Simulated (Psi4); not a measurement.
# CHI3 (iodoform): CAM-B3LYP/def2-SVP (core potential)

Aim: the vertical ionisation energy of CHI3 (iodoform) at CAM-B3LYP/def2-SVP (core potential), from 2 runs. 

Program for the calculation: Psi4 1.11.

2 further runs of the same task are left out: 2 set aside as unsound or not needed.

## (1) The molecule

The species is CHI3 (5 atoms), meant as a singlet with charge 0. As SMILES, `IC(I)I`. The shape is that of a PBE0-D4/def2-TZVP optimisation.

Bond lengths: I1–C2 2.129 Å, C2–I3 2.129 Å, C2–I4 2.129 Å, C2–H5 1.083 Å. Angles: I1–C2–I3 112.7°, I1–C2–I4 112.7°, I3–C2–I4 112.7°, I1–C2–H5 106.0°, I3–C2–H5 106.0°, I4–C2–H5 106.0°.

## (2) The energy at CAM-B3LYP/def2-SVP (core potential)

input.in

```
memory 2.2 GB

molecule {
  I
  C 1 2.129031
  I 2 2.129028 1 112.67587
  I 2 2.129035 3 112.67511 1 -128.8588
  H 2 1.083333 3 106.03859 4 -115.56958
  units angstrom
  symmetry c1
  no_reorient
  no_com
}

set puream true
set e_convergence 1e-09
set d_convergence 1e-08
set scf_type pk
set dft_radial_points 99
set dft_spherical_points 590

result, w = energy("cam-b3lyp/def2-SVP", return_wfn=True)
oeprop(w, "LOWDIN_CHARGES", "MULLIKEN_CHARGES", "DIPOLE", title="CAM-B3LYP")
print_variables()
```

Command:

```console
$ psi4 -i input.in -o input.out -n 1
```

input.out:

```text
[...]
    !!!  WARNING: ECP capability is in beta. Please check occupations closely.  !!!
[...]
  Running in c1 symmetry.
[...]
  Nuclear repulsion =  409.762952546906149
[...]
  Multiplicity = 1
[...]
  Nalpha       = 41
  Nbeta        = 41
[...]
    Number of basis functions: 97
[...]
   @RKS iter   1:  -931.45541795149404   -8.66085e+00   6.76700e-03 ADIIS/DIIS
[...]
   @RKS iter  12:  -931.73004945218213   -6.36646e-12   4.89182e-09 DIIS
[...]
    Orbital Energies [Eh]
    ---------------------
    Doubly Occupied:
       1A    -10.386966     2A     -6.932175     3A     -6.932174
       4A     -6.932173     5A     -4.963082     6A     -4.963081
       7A     -4.963079     8A     -4.945312     9A     -4.945309
      10A     -4.945308    11A     -4.945274    12A     -4.945274
      13A     -4.945271    14A     -2.009591    15A     -2.009394
      16A     -2.009394    17A     -2.003892    18A     -2.003892
      19A     -2.003814    20A     -2.003787    21A     -2.003764
      22A     -2.003763    23A     -1.988834    24A     -1.988833
      25A     -1.988832    26A     -1.988825    27A     -1.988825
      28A     -1.988822    29A     -0.894442    30A     -0.787707
      31A     -0.787706    32A     -0.681829    33A     -0.516907
      34A     -0.460684    35A     -0.460682    36A     -0.347682
[...]
  @RKS Final Energy:  -931.73004945218213
   => Energetics <=
    Nuclear Repulsion Energy =            409.7629525469061491
    One-Electron Energy =               -2423.1414616731653950
    Two-Electron Energy =                1134.4768032585827768
    DFT Exchange-Correlation Energy =     -52.8283435845054825
    Empirical Dispersion Energy =           0.0000000000000000
    VV10 Nonlocal Energy =                  0.0000000000000000
    Total Energy =                       -931.7300494521820156
[...]
 Multipole Moments:
 ------------------------------------------------------------------------------------
     Multipole            Electronic (a.u.)      Nuclear  (a.u.)        Total (a.u.)
 ------------------------------------------------------------------------------------
 L = 1.  Multiply by 2.5417464519 to convert [e a0] to [Debye]
 Dipole X            :          5.3330001           -5.5368901           -0.2038900
 Dipole Y            :         -2.5519384            2.6494869            0.0975485
 Dipole Z            :         -1.6993225            1.7642870            0.0649646
 Magnitude           :                                                    0.2351749
[...]
  Mulliken Charges: (a.u.)
   Center  Symbol    Alpha    Beta     Spin     Total
       1     I    12.45059 12.45059  0.00000  0.09882
       2     C     3.23065  3.23065  0.00000 -0.46130
       3     I    12.45059 12.45059  0.00000  0.09882
       4     I    12.45059 12.45059  0.00000  0.09881
       5     H     0.41758  0.41758  0.00000  0.16485
   Total alpha = 41.00000, Total beta = 41.00000, Total charge =  0.00000
  Lowdin Charges: (a.u.)
   Center  Symbol    Alpha    Beta     Spin     Total
       1     I    12.42928 12.42928  0.00000  0.14145
[...]
```

Wall time 17 s (1 thread of Intel Xeon Platinum 8375C at 2.90GHz (Ice Lake), shared host); peak memory 1.1 GiB.

## (3) The doublet cation at the same level

input.dat

```
memory 2200 mb

molecule system {
  1 2
  I
  C 1 2.129031
  I 2 2.129028 1 112.67587
  I 2 2.129035 3 112.67511 1 -128.8588
  H 2 1.083333 3 106.03859 4 -115.56958
  symmetry c1
  no_reorient
  no_com
}

set {
  reference            uks
  puream               true
  e_convergence        1e-09
  d_convergence        1e-08
  scf_type             pk
  dft_radial_points    99
  dft_spherical_points 590
  maxiter              100
}

energy("cam-b3lyp/def2-SVP")
print_variables()
```

Command:

```console
$ psi4 -n 1 input.dat output.dat
```

output.dat:

```text
[...]
    !!!  WARNING: ECP capability is in beta. Please check occupations closely.  !!!
[...]
  Running in c1 symmetry.
[...]
  Nuclear repulsion =  409.762952546906149
[...]
  Multiplicity = 2
[...]
  Nalpha       = 41
  Nbeta        = 40
[...]
    Number of basis functions: 97
[...]
   @UKS iter   1:  -931.21645851243181   -8.42189e+00   5.52487e-03 ADIIS/DIIS
[...]
   @UKS iter  22:  -931.38937514057761   -2.41016e-11   5.24402e-09 DIIS
[...]
   @S^2 Observed:                7.537223368E-01
[...]
    Orbital Energies [Eh]
    ---------------------
    Alpha Occupied:
       1A    -10.574146     2A     -7.142250     3A     -7.142247
       4A     -7.142242     5A     -5.170594     6A     -5.170591
       7A     -5.170587     8A     -5.161347     9A     -5.161343
      10A     -5.161338    11A     -5.151765    12A     -5.151761
      13A     -5.151757    14A     -2.218599    15A     -2.218432
      16A     -2.218428    17A     -2.216667    18A     -2.216662
      19A     -2.216565    20A     -2.208894    21A     -2.208849
      22A     -2.208845    23A     -2.200814    24A     -2.200809
      25A     -2.200800    26A     -2.199704    27A     -2.199677
      28A     -2.199673    29A     -1.091893    30A     -0.993082
      31A     -0.993080    32A     -0.875682    33A     -0.705638
      34A     -0.656068    35A     -0.656067    36A     -0.550994
[...]
  @UKS Final Energy:  -931.38937514057761
   => Energetics <=
    Nuclear Repulsion Energy =            409.7629525469061491
    One-Electron Energy =               -2406.4259707973142213
    Two-Electron Energy =                1117.9129593880970788
    DFT Exchange-Correlation Energy =     -52.6393162782663637
    Empirical Dispersion Energy =           0.0000000000000000
    VV10 Nonlocal Energy =                  0.0000000000000000
    Total Energy =                       -931.3893751405774992
[...]
 Multipole Moments:
 ------------------------------------------------------------------------------------
     Multipole            Electronic (a.u.)      Nuclear  (a.u.)        Total (a.u.)
 ------------------------------------------------------------------------------------
 L = 1.  Multiply by 2.5417464519 to convert [e a0] to [Debye]
 Dipole X            :          5.3101538           -5.5368901           -0.2267364
 Dipole Y            :         -2.5410335            2.6494869            0.1084534
 Dipole Z            :         -1.6919591            1.7642870            0.0723279
 Magnitude           :                                                    0.2615394
[...]
```

It took 37 s on 1 thread of Intel Xeon Platinum 8375C at 2.90GHz (Ice Lake), shared host; peak memory 1.1 GiB.

## (4) Summary of results

At CAM-B3LYP/def2-SVP (core potential):

| quantity | value |
| --- | --- |
| singlet CHI3: total energy | -931.73005 Eh |
| singlet CHI3: dipole moment | 0.60 D |
| singlet CHI3: HOMO energy | -8.35 eV |
| singlet CHI3: LUMO energy | -1.41 eV |
| singlet CHI3: HOMO–LUMO gap | 6.94 eV |
| doublet cation: total energy | -931.38938 Eh |
| doublet cation: HOMO energy (highest over α and β) | -13.57 eV |
| doublet cation: LUMO energy (lowest over α and β) | -10.19 eV |
| doublet cation: ⟨S²⟩ | 0.754 |
| vertical ionisation energy (to the doublet cation) | 9.270 eV |

Removing an electron at fixed nuclei costs 9.27 eV (214 kcal/mol). −ε(HOMO) before ionisation, 8.35 eV, is 0.92 eV below this ionisation energy. Mulliken charges (singlet CHI3) run from -0.46 on C2 to +0.16 on H5.
